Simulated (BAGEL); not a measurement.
# One shape, several levels: quartet GaH2O

We compute a comparison of 3 runs (NEVPT2(11,10)/6-31G*, CASPT2(11,10)/def2-TZVP, NEVPT2(11,10)/def2-TZVP) of quartet GaH2O. 

The calculation is run with BAGEL 1.2.2.

### 1 Starting point

The species is GaH2O (4 atoms), meant as a quartet with charge 0. SMILES of the parent species: `[O][GaH2]`. The coordinates come from a PBE0-D4/def2-TZVP relaxation. That shape belongs to the parent species and isn't relaxed for this state.

Bond lengths: O1–Ga2 1.794 Å, Ga2–H3 1.556 Å, Ga2–H4 1.556 Å. Angles: O1–Ga2–H3 114.9°, O1–Ga2–H4 114.9°, H3–Ga2–H4 130.2°.

### 2 The energy at NEVPT2(11,10)/6-31G(d) (density fitting with cc-pvqz-jkfit, spherical functions) (run 1)

The input, job.json:

```json
{ "bagel": [

{
  "title": "molecule",
  "basis": "6-31gs.json",
  "df_basis": "cc-pvqz-jkfit",
  "angstrom": true,
  "geometry": [
    { "atom": "O", "xyz": [      -0.885700,      -0.494600,       1.322100 ] },
    { "atom": "Ga", "xyz": [       0.078800,       0.019500,      -0.100900 ] },
    { "atom": "H", "xyz": [      -0.675200,      -0.040800,      -1.460300 ] },
    { "atom": "H", "xyz": [       1.537600,       0.455600,       0.218700 ] }
  ]
},

{
  "title": "hf",
  "charge": 1
},

{
  "title": "casscf",
  "nstate": 1,
  "nact": 10,
  "nclosed": 15,
  "nspin": 3,
  "maxiter": 200,
  "natocc": true
},

{
  "title": "nevpt2",
  "nstate": 1,
  "nact": 10,
  "nclosed": 15,
  "nspin": 3,
  "maxiter": 200,
  "natocc": true,
  "ncore": 10
}

]}
```

The basis set 6-31G* is read from a file made from the Basis Set Exchange's data (not shown).

Launch:

```sh
$ BAGEL_NUM_THREADS=1 BAGEL job.json > job.out
```

Standard output:

```text
* using 1 threads per process

  ===============================================================
  ===============================================================

  *** Geometry ***

  { "atom" : "O", "xyz" : [     -1.673730,     -0.934659,      2.498407 ] },
  { "atom" : "Ga", "xyz" : [      0.148910,      0.036850,     -0.190673 ] },
  { "atom" : "H", "xyz" : [     -1.275943,     -0.077101,     -2.759567 ] },
  { "atom" : "H", "xyz" : [      2.905643,      0.860959,      0.413283 ] },

  Number of auxiliary basis functions:      426

  Since a DF basis is specified, we compute 2- and 3-index integrals:
    o Being stored without compression. Storage requirement is 0.009 GB

  Number of basis functions:       50
  Number of electrons      :       41

[... 15 lines left out ...]
    * SCF iteration converged.
[... 1 line left out ...]
    * Permanent dipole moment:
[... 22 lines left out ...]
    * Second-order optimization converged. *
[... 25 lines left out ...]
     * ci vector, state   0, <S^2> = 3.7500
       2222aaa...     0.9640910834
       222abaa.a.    -0.0814399718
       22ba2aaa..     0.0802151783
       222.aaa2..     0.0616255283
       22ab2aaa..     0.0612376352
       22.2aaa2..     0.0559377873

    * METHOD: CASSCF                              11.52

    * freezing 10 orbitals

  === DF-NEVPT2 calculation ===

    * 3-index integral transformation done
    * assembly done

      NEVPT2 correlation energy:   -0.3053299532      0.07

          (+0)     -0.1635963013
          (+0)'    -0.0049794797
          (+1)     -0.0104958735
          (+1)'    -0.0010353529
          (+2)     -0.0003516800
          (-1)     -0.0063143054
          (-1)'    -0.0679863338
          (-2)     -0.0505706266

      NEVPT2 total energy:       -1999.1254475979

    * METHOD: NEVPT2                              54.08

  ===============================================================
```

Wall time 67 s (1 thread of Intel Xeon 6975P-C (Granite Rapids), shared host); peak memory 3.5 GiB.

### 3 A single-point energy at CASPT2(11,10)/def2-TZVP (density fitting with cc-pvqz-jkfit) (run 2)

The input, input.json:

```json
{ "bagel": [

{
  "title": "molecule",
  "basis": "def2-tzvp.json",
  "df_basis": "cc-pvqz-jkfit",
  "angstrom": true,
  "geometry": [
    { "atom": "O", "xyz": [   -0.885700,   -0.494600,    1.322100 ] },
    { "atom": "Ga", "xyz": [    0.078800,    0.019500,   -0.100900 ] },
    { "atom": "H", "xyz": [   -0.675200,   -0.040800,   -1.460300 ] },
    { "atom": "H", "xyz": [    1.537600,    0.455600,    0.218700 ] }
  ]
},
{ "title": "hf", "charge": 1 },
{ "title": "casscf", "nstate": 1, "nact": 10, "nclosed": 15, "charge": 0, "nspin": 3, "maxiter": 200, "natocc": true },
{ "title": "print", "file": "orbitals.molden", "orbitals": true },
{ "title": "smith", "method": "caspt2", "ms": true, "xms": true, "sssr": true, "shift": 0.0, "ncore": 10 }

]}
```

The basis set def2-TZVP is read from a file made from the Basis Set Exchange's data (not shown).

Launch:

```sh
$ BAGEL_NUM_THREADS=1 BAGEL input.json > input.out
```

Standard output:

```text
* using 1 threads per process

  ===============================================================
  ===============================================================

  *** Geometry ***

  { "atom" : "O", "xyz" : [     -1.673730,     -0.934659,      2.498407 ] },
  { "atom" : "Ga", "xyz" : [      0.148910,      0.036850,     -0.190673 ] },
  { "atom" : "H", "xyz" : [     -1.275943,     -0.077101,     -2.759567 ] },
  { "atom" : "H", "xyz" : [      2.905643,      0.860959,      0.413283 ] },

  Number of auxiliary basis functions:      426

  Since a DF basis is specified, we compute 2- and 3-index integrals:
    o Being stored without compression. Storage requirement is 0.028 GB

  Number of basis functions:       91
  Number of electrons      :       41

[... 15 lines left out ...]
    * SCF iteration converged.
[... 1 line left out ...]
    * Permanent dipole moment:
[... 22 lines left out ...]
    * Second-order optimization converged. *
[... 25 lines left out ...]
     * ci vector, state   0, <S^2> = 3.7500
[... 11 lines left out ...]
  === SMITH program ===

    * freezing 10 orbitals

    * Approximate memory requirement for SMITH calulation per MPI process:
      o Storage requirement for T-amplitude, lambda, and residual is 0.01 GB
      o Storage requirement for MO integrals is 0.01 GB
    * Calculating and saving rdm4f

    * Zeroth order energy : state  0       -6.9713509983

    * CASPT2 iteration is performed using redundant basis

      ---- iteration ----

        0    -0.35836430     0.00661135      0.39
        1    -0.36047633     0.00099382      0.41
        2    -0.36058244     0.00021004      0.40
        3    -0.36058650     0.00004306      0.41
        4    -0.36058672     0.00000979      0.41
        5    -0.36058673     0.00000195      0.41
        6    -0.36058673     0.00000042      0.41

      -------------------

    * CASPT2 energy : state  0    -1999.5032472726
        reference weight              0.9079267804

    * METHOD: SMITH                                9.87

  ===============================================================
```

Wall time 52 s (1 thread of Intel Xeon 6975P-C (Granite Rapids), shared host); peak memory 3 GiB.

### 4 A single-point energy at NEVPT2(11,10)/def2-TZVP (density fitting with cc-pvqz-jkfit) (run 3)

The input, input.json:

```json
{ "bagel" : [

{
  "title" : "molecule",
  "basis" : "def2-tzvp.json",
  "df_basis" : "cc-pvqz-jkfit",
  "angstrom" : true,
  "geometry" : [
    { "atom" : "O", "xyz" : [   -0.885700,   -0.494600,    1.322100 ] },
    { "atom" : "Ga", "xyz" : [    0.078800,    0.019500,   -0.100900 ] },
    { "atom" : "H", "xyz" : [   -0.675200,   -0.040800,   -1.460300 ] },
    { "atom" : "H", "xyz" : [    1.537600,    0.455600,    0.218700 ] }
  ]
},
{ "title" : "hf", "charge" : 1 },
{ "title" : "casscf", "nstate" : 1, "nact" : 10, "nclosed" : 15, "nspin" : 3, "maxiter" : 200, "natocc" : true },
{ "title" : "nevpt2", "nstate" : 1, "nact" : 10, "nclosed" : 15, "nspin" : 3, "maxiter" : 200, "natocc" : true, "ncore" : 10 }

]}
```

The basis set def2-TZVP is read from a file made from the Basis Set Exchange's data (not shown).

Launch:

```sh
$ BAGEL_NUM_THREADS=1 BAGEL input.json > input.out
```

Standard output:

```text
* using 1 threads per process

  ===============================================================
  ===============================================================

  *** Geometry ***

  { "atom" : "O", "xyz" : [     -1.673730,     -0.934659,      2.498407 ] },
  { "atom" : "Ga", "xyz" : [      0.148910,      0.036850,     -0.190673 ] },
  { "atom" : "H", "xyz" : [     -1.275943,     -0.077101,     -2.759567 ] },
  { "atom" : "H", "xyz" : [      2.905643,      0.860959,      0.413283 ] },

  Number of auxiliary basis functions:      426

  Since a DF basis is specified, we compute 2- and 3-index integrals:
    o Being stored without compression. Storage requirement is 0.028 GB

  Number of basis functions:       91
  Number of electrons      :       41

[... 15 lines left out ...]
    * SCF iteration converged.
[... 1 line left out ...]
    * Permanent dipole moment:
[... 22 lines left out ...]
    * Second-order optimization converged. *
[... 25 lines left out ...]
     * ci vector, state   0, <S^2> = 3.7500
       2222aaa...    -0.9642221447
       222abaa.a.    -0.0841976954
       22ba2aaa..    -0.0792909615
       22ab2aaa..    -0.0629641511
       222.aaa2..    -0.0628294670
       22.2aaa2..    -0.0572778633

    * METHOD: CASSCF                              39.75

    * freezing 10 orbitals

  === DF-NEVPT2 calculation ===

    * 3-index integral transformation done
    * assembly done

      NEVPT2 correlation energy:   -0.3339339235      0.23

          (+0)     -0.1095576715
          (+0)'    -0.0089223562
          (+1)     -0.0107731243
          (+1)'    -0.0010171867
          (+2)     -0.0003772447
          (-1)     -0.0216838447
          (-1)'    -0.0813450988
          (-2)     -0.1002573966

      NEVPT2 total energy:       -1999.4765944634

    * METHOD: NEVPT2                              55.29

  ===============================================================
```

Wall time 96 s (1 thread of Intel Xeon 6975P-C (Granite Rapids), shared host); peak memory 3.5 GiB.

### 5 Overview of the runs

| run | level | target root | multistate | contraction | energy (Eh) | wall time |
| --- | --- | --- | --- | --- | --- | --- |
| 1 | NEVPT2(11,10)/6-31G* (density fitting with cc-pvqz-jkfit, spherical functions) | 0 | – | – | -1999.125448 | 67 s |
| 2 | CASPT2(11,10)/def2-TZVP (density fitting with cc-pvqz-jkfit) | – | XMS | SS-SR | -1999.503247 | 52 s |
| 3 | NEVPT2(11,10)/def2-TZVP (density fitting with cc-pvqz-jkfit) | 0 | – | – | -1999.476594 | 96 s |

### 6 Results

| quantity | value |
| --- | --- |
| run 3: total energy | -1999.47659 Eh |

All runs together took 3.6 min, the longest 96 s.
